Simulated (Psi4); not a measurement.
# RbCl (SMILES [Cl][Rb]): CAM-B3LYP/def2-TZVPP (core potential)

What is the energy change on altering one bond length of RbCl at CAM-B3LYP/def2-TZVPP (core potential)? 

Program for the calculation: Psi4 1.11.

21 further runs of the same task are left out: 19 that didn't finish, 2 set aside as unsound or not needed.

### 1 The system as given

RbCl: 2 atoms, total charge 0, spin state singlet. As SMILES, `[Cl][Rb]`. Geometry: relaxed at PBE0-D4/def2-TZVP.

Bond lengths: Cl1–Rb2 2.844 Å.

### 2 Energy and forces at CAM-B3LYP/def2-TZVPP (core potential)

The input, clrb_ase.py:

```python
import numpy as np
from ase.calculators.psi4 import Psi4
from ase import Atoms

mol = Atoms(['Cl', 'Rb'], positions=[
    [0.000000, 0.000000, -0.064480],
    [0.000000, 0.000000, 2.779300],
])
calc = Psi4(atoms=mol, method='cam-b3lyp', basis='def2-TZVPP', memory='2200MB', num_threads=1, charge=0, multiplicity=1, label='psi4-calc')
calc.psi4.set_options({'puream': True, 'e_convergence': 1e-09, 'd_convergence': 1e-08, 'scf_type': 'pk', 'dft_radial_points': 99, 'dft_spherical_points': 590})
mol.calc = calc

forces = mol.get_forces()
print(f'energy: {mol.get_potential_energy():.6f} eV')
print('forces / eV A^-1')
print(np.round(forces, 5))
```

The run is started by

```
$ python clrb_ase.py
```

psi4-calc.dat:

```text
[...]
    !!!  WARNING: ECP capability is in beta. Please check occupations closely.  !!!
[...]
  Running in c1 symmetry.
[...]
  Nuclear repulsion =   28.470596611731573
[...]
  Multiplicity = 1
[...]
  Nalpha       = 13
  Nbeta        = 13
[...]
    Number of basis functions: 82
[...]
   @RKS iter   1:  -484.28743840123781   -6.83296e-01   5.49399e-03 ADIIS/DIIS
[...]
   @RKS iter  10:  -484.37840936072490   -1.42109e-11   4.20299e-09 DIIS
[...]
    Orbital Energies [Eh]
    ---------------------
    Doubly Occupied:
       1A   -101.440703     2A     -9.374522     3A     -7.131412
       4A     -7.131273     5A     -7.131273     6A     -1.362423
       7A     -0.751693     8A     -0.716973     9A     -0.716973
      10A     -0.697395    11A     -0.270675    12A     -0.264374
      13A     -0.264374
[...]
  @RKS Final Energy:  -484.37840936072490
   => Energetics <=
    Nuclear Repulsion Energy =             28.4705966117315725
    One-Electron Energy =                -734.6273462557753646
    Two-Electron Energy =                 245.8989865652280002
    DFT Exchange-Correlation Energy =     -24.1206462819091456
    Empirical Dispersion Energy =           0.0000000000000000
    VV10 Nonlocal Energy =                  0.0000000000000000
    Total Energy =                       -484.3784093607249019
[...]
 Multipole Moments:
 ------------------------------------------------------------------------------------
     Multipole            Electronic (a.u.)      Nuclear  (a.u.)        Total (a.u.)
 ------------------------------------------------------------------------------------
 L = 1.  Multiply by 2.5417464519 to convert [e a0] to [Debye]
 Dipole X            :          0.0000000            0.0000000            0.0000000
 Dipole Y            :          0.0000000            0.0000000            0.0000000
 Dipole Z            :         54.8908840          -50.6005685            4.2903155
 Magnitude           :                                                    4.2903155
[...]
  -Total Gradient:
     Atom            X                  Y                   Z
    ------   -----------------  -----------------  -----------------
       1       -0.000000000005    -0.000000000001     0.000528918604
       2        0.000000000005     0.000000000000    -0.000518863288
[...]
```

On the terminal:

```text
energy: -13180.607879 eV
forces / eV A^-1
[[ 0.       0.      -0.0272 ]
 [-0.      -0.       0.02668]]
```

Wall time 25 s (1 thread of Intel Xeon at 2.50GHz (Skylake/Cascade Lake), shared host); peak memory 0.57 GiB.

### 3 The distorted shape: the energy at CAM-B3LYP/def2-TZVPP (core potential)

The input, calc.dat:

```
memory 2200 MB

molecule molecule1 {
  Cl
  Rb 1 6.2563
  units angstrom
  symmetry c1
}

set {
  basis                def2-TZVPP
  reference            rks
  puream               true
  e_convergence        1e-09
  d_convergence        1e-08
  scf_type             pk
  dft_radial_points    99
  dft_spherical_points 590
}

E, wfn = energy("cam-b3lyp", return_wfn=True)
print_variables()
```

The run is started by

```
$ psi4 -i calc.dat -o calc.out -n 1
```

calc.out:

```text
[...]
    !!!  WARNING: ECP capability is in beta. Please check occupations closely.  !!!
[...]
  Running in c1 symmetry.
[...]
  Nuclear repulsion =   12.941213374120492
[...]
  Multiplicity = 1
[...]
  Nalpha       = 13
  Nbeta        = 13
[...]
    Number of basis functions: 82
[...]
   @RKS iter   1:  -484.17363906474770   -7.10718e-01   5.89875e-03 DIIS/ADIIS
[...]
   @RKS iter  14:  -484.28184904880544   -4.03588e-12   3.47107e-09 DIIS
[...]
    Orbital Energies [Eh]
    ---------------------
    Doubly Occupied:
       1A   -101.347339     2A     -9.279669     3A     -7.037407
       4A     -7.036204     5A     -7.036204     6A     -1.470389
       7A     -0.821494     8A     -0.821494     9A     -0.820209
      10A     -0.637932    11A     -0.167710    12A     -0.167710
      13A     -0.167068
[...]
  @RKS Final Energy:  -484.28184904880544
   => Energetics <=
    Nuclear Repulsion Energy =             12.9412133741204922
    One-Electron Energy =                -704.2789673004733686
    Two-Electron Energy =                 231.1497884852782363
    DFT Exchange-Correlation Energy =     -24.0938836077307954
    Empirical Dispersion Energy =           0.0000000000000000
    VV10 Nonlocal Energy =                  0.0000000000000000
    Total Energy =                       -484.2818490488054408
[...]
 Multipole Moments:
 ------------------------------------------------------------------------------------
     Multipole            Electronic (a.u.)      Nuclear  (a.u.)        Total (a.u.)
 ------------------------------------------------------------------------------------
 L = 1.  Multiply by 2.5417464519 to convert [e a0] to [Debye]
 Dipole X            :          0.0000000            0.0000000            0.0000000
 Dipole Y            :         -0.0000000            0.0000000           -0.0000000
 Dipole Z            :        122.1914646         -111.3209660           10.8704986
 Magnitude           :                                                   10.8704986
[...]
```

Run time: 12 s. Hardware: 1 thread of Intel Xeon at 2.50GHz (Skylake/Cascade Lake), shared host; peak memory 0.52 GiB.

### 4 Results

At CAM-B3LYP/def2-TZVPP (core potential):

| quantity | value |
| --- | --- |
| first shape: total energy | -484.37841 Eh |
| first shape: dipole moment | 10.90 D |
| first shape: HOMO energy | -7.19 eV |
| first shape: LUMO energy | -0.99 eV |
| first shape: HOMO–LUMO gap | 6.20 eV |
| first shape: largest force on an atom | 0.027 eV/Å |
| distorted shape: total energy | -484.28185 Eh |
| distorted shape: dipole moment | 27.63 D |
| distorted shape: HOMO energy | -4.55 eV |
| distorted shape: LUMO energy | -2.66 eV |
| distorted shape: HOMO–LUMO gap | 1.88 eV |
| energy change with the Cl1–Rb2 bond stretched from 2.844 to 6.256 Å | 2.628 eV |

With the Cl1–Rb2 bond stretched from 2.844 to 6.256 Å the energy rises by 2.63 eV (254 kJ/mol).
